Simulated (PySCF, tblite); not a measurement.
# C₆H₁₁FGe: geometry, infrared bands and NMR shifts

Wanted: the infrared bands and NMR shifts of C₆H₁₁FGe (`C=CC[C]1([GeH2][F])CC1`), by calculation.

Programs: tblite 0.8.0 and PySCF 2.14.0, with density-fitted response routines of our own. Each step states its level of theory. These are calculated values for one molecule in the gas phase, unless marked as measured. Atoms count from 0, in the outputs and in this text.

## 1. Starting geometry

19 atoms, charge 0, multiplicity 1; geometry from: force field or distance geometry start.

Bonds of the start (Å): C0–C1 1.35, C1–C2 1.50, C2–C3 1.52, C3–Ge4 1.94, Ge4–F5 1.77, C3–C6 1.52, C6–C7 1.51, C7–C3 1.50, C0–H8 1.09, C0–H9 1.09, C1–H10 1.08, C2–H11 1.11, C2–H12 1.10, Ge4–H13 1.57, Ge4–H14 1.54, C6–H15 1.10, C6–H16 1.11, C7–H17 1.11, C7–H18 1.09.

## 2. Relaxing the molecule with GFN2-xTB

Job settings and geometry (Å):

```
{"job": {"kind": "relax", "xc": "GFN2-xTB", "basis": "xTB"}, "charge": 0, "multiplicity": 1}
C      2.793300     0.608100    -0.235700
C      1.698300    -0.017200    -0.713800
C      0.803200    -0.818300     0.176600
C     -0.625100    -0.297400     0.168700
Ge    -0.824900     1.530000     0.800200
F     -2.323600     1.553600     1.733200
C     -1.775900    -1.266400     0.357000
C     -1.549000    -0.592100    -0.974500
H      3.069200     0.580200     0.818500
H      3.402300     1.173600    -0.935800
H      1.433000     0.013100    -1.762300
H      1.164900    -0.748700     1.219600
H      0.889400    -1.875000    -0.112400
H     -0.958900     2.374000    -0.513800
H      0.394700     2.011300     1.610000
H     -1.600300    -2.352800     0.356700
H     -2.560600    -0.845600     1.027600
H     -2.348900     0.133200    -1.235500
H     -1.090700    -1.154300    -1.791500
```

Command:

```
OMP_NUM_THREADS=1 python probes_run.py task.json out
```

This one command runs all jobs of the session in turn.

Standard output:

```text
step      E/eV     max force
  0    -682.48924    1.685
  1    -682.58765    1.335
  2    -682.67637    0.584
  3    -682.73088    0.518
  4    -682.77201    0.548
  5    -682.82752    0.483
  6    -682.85621    0.349
  7    -682.87384    0.239
  8    -682.88573    0.251
  9    -682.89560    0.220
 10    -682.90293    0.195
 11    -682.90807    0.144
 12    -682.91233    0.173
 13    -682.91661    0.158
 14    -682.92055    0.135
 15    -682.92387    0.127
 16    -682.92670    0.129
 17    -682.92927    0.128
 18    -682.93160    0.135
 19    -682.93363    0.108
 20    -682.93541    0.090
 21    -682.93706    0.101
 22    -682.93856    0.134
 23    -682.93980    0.106
 24    -682.94077    0.063
 25    -682.94159    0.065
 26    -682.94237    0.093
 27    -682.94312    0.105
 28    -682.94377    0.073
 29    -682.94428    0.059
 30    -682.94470    0.049
 31    -682.94508    0.046
 32    -682.94541    0.046
 33    -682.94567    0.034
 34    -682.94587    0.033
 35    -682.94604    0.036
 36    -682.94623    0.036
 37    -682.94645    0.038
 38    -682.94666    0.038
 39    -682.94685    0.033
 40    -682.94699    0.031
 41    -682.94711    0.033
 42    -682.94720    0.023
 43    -682.94727    0.022
 44    -682.94733    0.019
 45    -682.94739    0.023
 46    -682.94746    0.021
 47    -682.94753    0.021
 48    -682.94759    0.017
 49    -682.94763    0.014
 50    -682.94767    0.013
 51    -682.94772    0.015
 52    -682.94779    0.021
 53    -682.94787    0.025
 54    -682.94795    0.027
 55    -682.94805    0.030
 56    -682.94817    0.032
 57    -682.94832    0.032
 58    -682.94847    0.026
 59    -682.94861    0.028
 60    -682.94877    0.036
 61    -682.94897    0.044
 62    -682.94921    0.040
 63    -682.94943    0.027
 64    -682.94958    0.032
 65    -682.94974    0.036
 66    -682.94996    0.050
 67    -682.95029    0.053
 68    -682.95066    0.043
 69    -682.95103    0.058
 70    -682.95139    0.059
 71    -682.95176    0.047
 72    -682.95213    0.048
 73    -682.95239    0.032
 74    -682.95254    0.029
 75    -682.95264    0.040
 76    -682.95278    0.035
 77    -682.95307    0.032
 78    -682.95325    0.034
 79    -682.95347    0.032
 80    -682.95364    0.027
 81    -682.95384    0.030
 82    -682.95405    0.038
 83    -682.95427    0.035
 84    -682.95449    0.034
 85    -682.95471    0.035
 86    -682.95493    0.036
 87    -682.95514    0.039
 88    -682.95532    0.033
 89    -682.95546    0.024
 90    -682.95555    0.027
 91    -682.95563    0.027
 92    -682.95570    0.020
 93    -682.95579    0.019
 94    -682.95584    0.017
 95    -682.95591    0.024
 96    -682.95596    0.021
 97    -682.95599    0.011
 98    -682.95601    0.009
```

Along the way: (not every step is listed)

```
step  energy from step 0 (eV)  largest force (eV/Å)
   0                   0.0000                1.6855
   1                  -0.0984                1.3355
   2                  -0.1871                0.5841
   3                  -0.2416                0.5176
   4                  -0.2828                0.5482
   5                  -0.3383                0.4833
   6                  -0.3670                0.3488
   7                  -0.3846                0.2389
   8                  -0.3965                0.2508
  16                  -0.4375                0.1289
  24                  -0.4515                0.0631
  32                  -0.4562                0.0459
  40                  -0.4578                0.0309
  48                  -0.4583                0.0168
  56                  -0.4589                0.0322
  64                  -0.4603                0.0323
  72                  -0.4629                0.0481
  80                  -0.4644                0.0269
  88                  -0.4661                0.0333
  93                  -0.4665                0.0193
  94                  -0.4666                0.0166
  95                  -0.4667                0.0236
  96                  -0.4667                0.0207
  97                  -0.4668                0.0114
  98                  -0.4668                0.0092
```

Distances of close pairs at the start and the end, largest changes first:

```
   bond  before (Å)  after (Å)  change (Å)
Ge4–H13       1.567      1.508      -0.060
 C3–Ge4       1.944      1.978      +0.034
 C6–H16       1.115      1.081      -0.034
Ge4–H14       1.541      1.509      -0.032
 C7–H17       1.111      1.082      -0.029
  C0–C1       1.349      1.321      -0.028
 C6–H15       1.101      1.081      -0.020
  C6–C7       1.510      1.493      -0.016
```

The end geometry stands in the next job.

## 3. Vibrational analysis with GFN2-xTB

Job settings and geometry (Å):

```
{"job": {"kind": "ir", "xc": "GFN2-xTB", "basis": "xTB"}, "charge": 0, "multiplicity": 1}
C      2.637688     0.741390    -0.247763
C      1.687611    -0.033524    -0.739723
C      0.817796    -0.925027     0.087605
C     -0.581523    -0.337026     0.127474
Ge    -0.633412     1.536758     0.759639
F     -2.272957     1.794739     1.340687
C     -1.744770    -1.236334     0.431280
C     -1.552311    -0.716484    -0.955327
H      2.889541     0.730454     0.800839
H      3.222121     1.396221    -0.871358
H      1.456820    -0.016357    -1.797236
H      1.215958    -0.995838     1.103752
H      0.782867    -1.929591    -0.342242
H     -0.542520     2.613863    -0.291629
H      0.179479     1.871710     1.985873
H     -1.541888    -2.280231     0.623043
H     -2.563552    -0.835853     1.011896
H     -2.245725     0.033623    -1.312735
H     -1.221028    -1.403243    -1.721536
```

Standard output:

```text
mode    cm-1     km/mol
  1      37.9      3.80
  2      51.5      0.26
  3      63.4      0.50
  4     117.3      5.65
  5     166.4      3.16
  6     202.6      1.25
  7     251.0      7.51
  8     271.6      2.07
  9     395.0     19.38
 10     403.7      1.88
 11     462.9    101.97
 12     469.7     94.62
 13     490.4     30.91
 14     589.1      9.49
 15     647.2     20.33
 16     671.7    127.77
 17     778.0    262.33
 18     806.3      6.07
 19     859.4      8.44
 20     889.9     13.10
 21     919.5      3.40
 22     927.1      2.18
 23     951.9      1.76
 24     974.2      7.72
 25    1014.5     19.39
 26    1030.6      3.19
 27    1064.4      1.68
 28    1072.0      0.54
 29    1113.6      2.36
 30    1145.3      0.11
 31    1176.6      2.92
 32    1217.1      0.92
 33    1265.3      0.34
 34    1300.7      1.72
 35    1354.1      0.75
 36    1411.3      1.13
 37    1432.8      0.81
 38    1471.7      1.75
 39    1480.4      0.78
 40    1709.8      8.90
 41    1889.3    245.06
 42    1959.5    538.99
 43    2949.9     38.58
 44    2958.5     36.48
 45    3052.2      7.04
 46    3053.5     36.33
 47    3069.4     16.32
 48    3071.8     24.37
 49    3087.5     47.92
 50    3090.8     24.07
 51    3123.7     43.45
```

Which atoms move in the most intense modes:

```
cm⁻¹  km/mol                                 atoms
 463   102.0                     F5 50 %, Ge4 13 %
 470    94.6  H13 20 %, H14 19 %, C3 15 %, F5 12 %
 672   127.8                    H13 46 %, H14 35 %
 778   262.3                    H14 48 %, H13 47 %
1889   245.1                    H14 56 %, H13 43 %
1960   539.0                    H13 56 %, H14 43 %
3088    47.9          H15 38 %, H16 33 %, H18 15 %
3124    43.5                      H9 74 %, H8 15 %
```

## 4. Nuclear shieldings: PBE0/pcSseg-1

Settings changed since step 3:

```diff
@@ -1,2 +1,2 @@
-{"job": {"kind": "ir", "xc": "GFN2-xTB", "basis": "xTB"}, "charge": 0, "multiplicity": 1}
+{"job": {"kind": "nmr", "xc": "PBE0", "basis": "pcSseg-1"}, "charge": 0, "multiplicity": 1}
 C      2.637688     0.741390    -0.247763
```

Method: GIAO PBE0/pcSseg-1 NMR shielding, non-relativistic, gas phase.

Standard output:

```text
coarse grid: 70992 points
cycle   1  E = -2411.0499953943  dE =  2.577e-01  |g| = 1.088e+00  |ddm| = 3.986e+00
cycle   2  E = -2410.8968802190  dE =  1.531e-01  |g| = 1.463e+00  |ddm| = 1.501e+00
cycle   3  E = -2411.1745407284  dE = -2.777e-01  |g| = 2.254e-01  |ddm| = 1.020e+00
cycle   4  E = -2411.1817426575  dE = -7.202e-03  |g| = 6.431e-02  |ddm| = 1.705e-01
cycle   5  E = -2411.1822874921  dE = -5.448e-04  |g| = 1.234e-02  |ddm| = 5.139e-02
cycle   6  E = -2411.1823185472  dE = -3.106e-05  |g| = 4.966e-03  |ddm| = 1.676e-02
cycle   7  E = -2411.1823242927  dE = -5.746e-06  |g| = 1.245e-03  |ddm| = 5.110e-03
final grid: 150984 points
cycle   8  E = -2411.1822694785  dE =  4.998e-07  |g| = 2.008e-03  |ddm| = 3.677e-03
cycle   9  E = -2411.1822675627  dE =  1.916e-06  |g| = 3.412e-03  |ddm| = 4.243e-03
cycle  10  E = -2411.1822704657  dE = -2.903e-06  |g| = 2.016e-04  |ddm| = 2.711e-03
cycle  11  E = -2411.1822704742  dE = -8.452e-09  |g| = 3.242e-05  |ddm| = 2.247e-04
cycle  12  E = -2411.1822704744  dE = -1.946e-10  |g| = 8.013e-06  |ddm| = 3.849e-05
converged SCF energy = -2411.1822704744

GIAO shielding tensors (ppm)
atom      isotropic    diamagn.    paramagn.     s11        s22        s33       span
  0 C       65.146     254.036    -188.891    -45.218     82.281    158.373    203.591
  1 C       38.685     258.486    -219.801    -87.420     42.949    160.526    247.946
  2 C      140.143     245.298    -105.155    124.550    140.077    155.803     31.252
  3 C      170.460     257.272     -86.812    135.626    157.994    217.761     82.135
  4 Ge    1309.472    2754.604   -1445.132   1211.170   1298.166   1419.080    207.910
  5 F      433.660     476.204     -42.544    393.564    442.329    465.088     71.524
  6 C      177.271     253.123     -75.852    145.339    178.821    207.654     62.315
  7 C      175.462     252.155     -76.693    140.832    176.825    208.729     67.896
  8 H       26.281      31.455      -5.174     22.171     25.731     30.941      8.769
  9 H       26.506      29.179      -2.672     23.376     25.451     30.692      7.316
 10 H       25.293      32.862      -7.570     21.282     25.218     29.377      8.095
 11 H       28.854      32.361      -3.507     25.422     26.713     34.427      9.005
 12 H       30.297      32.090      -1.793     25.902     28.756     36.234     10.332
 13 H       26.355      29.242      -2.887     19.351     22.369     37.344     17.992
 14 H       26.229      29.221      -2.992     19.104     22.539     37.044     17.940
 15 H       31.281      32.078      -0.797     25.352     27.814     40.676     15.324
 16 H       30.627      31.594      -0.967     23.615     28.748     39.517     15.902
 17 H       30.882      31.956      -1.074     24.410     28.534     39.702     15.293
 18 H       31.215      32.413      -1.198     25.831     27.541     40.274     14.443
```

It took 89 s on 1 thread of Arm Neoverse N1, shared host; peak memory 0.93 GiB.

The references, computed at this level on geometries of the same kind, shield at (ppm): 1H TMS 31.72, 13C TMS 186.9, 19F CFCl3 170.9, 73Ge GeMe4 1331. Their shielding less the atom's gives the shift. The references are single molecules in the gas phase, so shifts against H2O, NH3, PH3, H3PO4 or CFCl3 are not on the usual liquid scales and can be off by tens of ppm. Atoms listed in one row are averaged.

```
   atoms                               environment  σ (ppm)  δ (ppm)
      C1                                 alkene CH     38.7    148.2
      C0                      terminal =CH2 carbon     65.1    121.8
      C2                           allylic sp3 CH2    140.1     46.8
      C3                three-membered-ring carbon    170.5     16.5
  C6, C7                three-membered-ring carbon    176.4     10.6
     H10                  hydrogen on an alkene CH    25.29     6.42
      H8        hydrogen on a terminal =CH2 carbon    26.28     5.44
H13, H14    hydrogen on a germanium bonded to C, F    26.29     5.43
      H9        hydrogen on a terminal =CH2 carbon    26.51     5.21
H11, H12            hydrogen on an allylic sp3 CH2    29.58     2.14
H16, H17  hydrogen on a three-membered-ring carbon    30.75     0.96
H15, H18  hydrogen on a three-membered-ring carbon    31.25     0.47
     Ge4             germanium bonded to C, F, 2 H     1309       21
      F5                     fluorine bonded to Ge    433.7   -262.7
```

The run also stored atomic charges by several schemes (e):

```
 atoms  Mulliken    IAO  Hirshfeld  ESP fit
    C0     -0.14  -0.32      -0.10    -0.51
    C1     -0.25  -0.13      -0.03     0.00
    C2     -0.03  -0.25      -0.07    -0.39
    C3     -0.77  -0.22      -0.07     0.01
   Ge4      0.89   0.93       0.42     0.53
    F5     -0.52  -0.55      -0.27    -0.35
C6, C7     -0.13  -0.29      -0.09    -0.31
```

Mayer bond orders: C0–C1 1.96, C1–C2 1.02, C2–C3 1.01, C3–Ge4 0.78, Ge4–F5 0.76, C3–C6 0.94, C6–C7 0.97, C7–C3 0.92.

Ring of atoms C3, C6, C7: NICS(0) -44.6, NICS(1) -8.8, NICS(1)zz -22.9 ppm (means of both faces).

In rings of three or four atoms NICS is ruled by the nearby σ bonds, so it says little on aromaticity.

Orbitals, density, ELF and potential are computed afterwards from the orbital file.

Frontier orbitals at PBE0/pcSseg-1, with the share of their density that lies nearest to each atom:

```
orbital  energy (eV)                                             lies on
   HOMO        -7.86                      C0, C1 about 31 % each; C3 8 %
   LUMO        -0.04  C0, C1 about 30 % each; H8, H9, H10 about 9 % each
```

ELF in a plane through or near 5 of the atoms.

Ten even steps from '0' (0.00) to '9' (1.00):
```
0000000000000000000000000000
0000000000000000000000000000
0000000000000000000000000000
0000000000267500354200000000
0000000001799911577410000000
0000000001999942587510000000
0000000000499511245200000000
0000002410025322100012000000
0000049983000266414999600000
0000069994001267767999800000
0000048972034576872898300000
0000024531262274554641000000
0000013431244560179971000000
0000002320039993059961000000
0000000000039994002200000000
0000000000005860000000000000
0000000000000000000000000000
0000000000000000000000000000
0000000000000000000000000000
0000000000000000000000000000
```
The map spans 12.3 Å across and 10.6 Å up, centred on the molecule. Atoms in the plane (x, y in Å): C2 (-0.5, -1.0), C6 (2.1, -0.5), H8 (-2.9, 0.3), H12 (-0.2, -2.0), H16 (2.8, 0.3).

On the surface of density 0.002 e/bohr³ the electrostatic potential runs from -1.58 V near F5 to 0.91 V near H8.

## 5. Outcome

| quantity | value |
| --- | --- |
| strongest single infrared mode (GFN2-xTB) | 1960 cm⁻¹, 539 km/mol |
| zero-point energy (GFN2-xTB) | 91.4 kcal/mol |
| 13C shifts against TMS (PBE0/pcSseg-1, means over atoms taken as alike) | 148.2, 121.8, 46.8, 16.5, 10.6 ppm |
| 1H shifts against TMS (PBE0/pcSseg-1, means over atoms taken as alike) | 6.42, 5.44, 5.43, 5.21, 2.14, 0.96, 0.47 ppm |
| 73Ge shifts against GeMe4 (PBE0/pcSseg-1) | 21 ppm |
| 19F shifts against CFCl3 (PBE0/pcSseg-1) | -262.7 ppm |
| surface potential, least and greatest | -1.58 V and 0.91 V |

**Reading.** Over 98 steps the energy fell by 0.467 eV; of the close pairs, Ge4–H13 changed most, 1.567 to 1.508 Å. All 51 modes are real, so the xTB geometry is a minimum. The strongest single mode, at 1960 cm⁻¹, moves mainly H13 and H14. Unscaled tight-binding wavenumbers are off by several per cent, some by more. Its intensities can rank the bands wrongly. C1 (alkene CH) lies farthest downfield among carbon, at 148.2 ppm; as expected for a trigonal carbon in a double bond. The most deshielded hydrogen is H10 (hydrogen on an alkene CH), at 6.42 ppm: a vinylic proton, deshielded by the sp2 carbon and the C=C anisotropy. At PBE0/pcSseg-1: The widest tensor belongs to C1: span 248 ppm, with a paramagnetic part of -220 ppm. Spin-orbit coupling is left out, which matters for shieldings and couplings at and beside the heavy atoms.
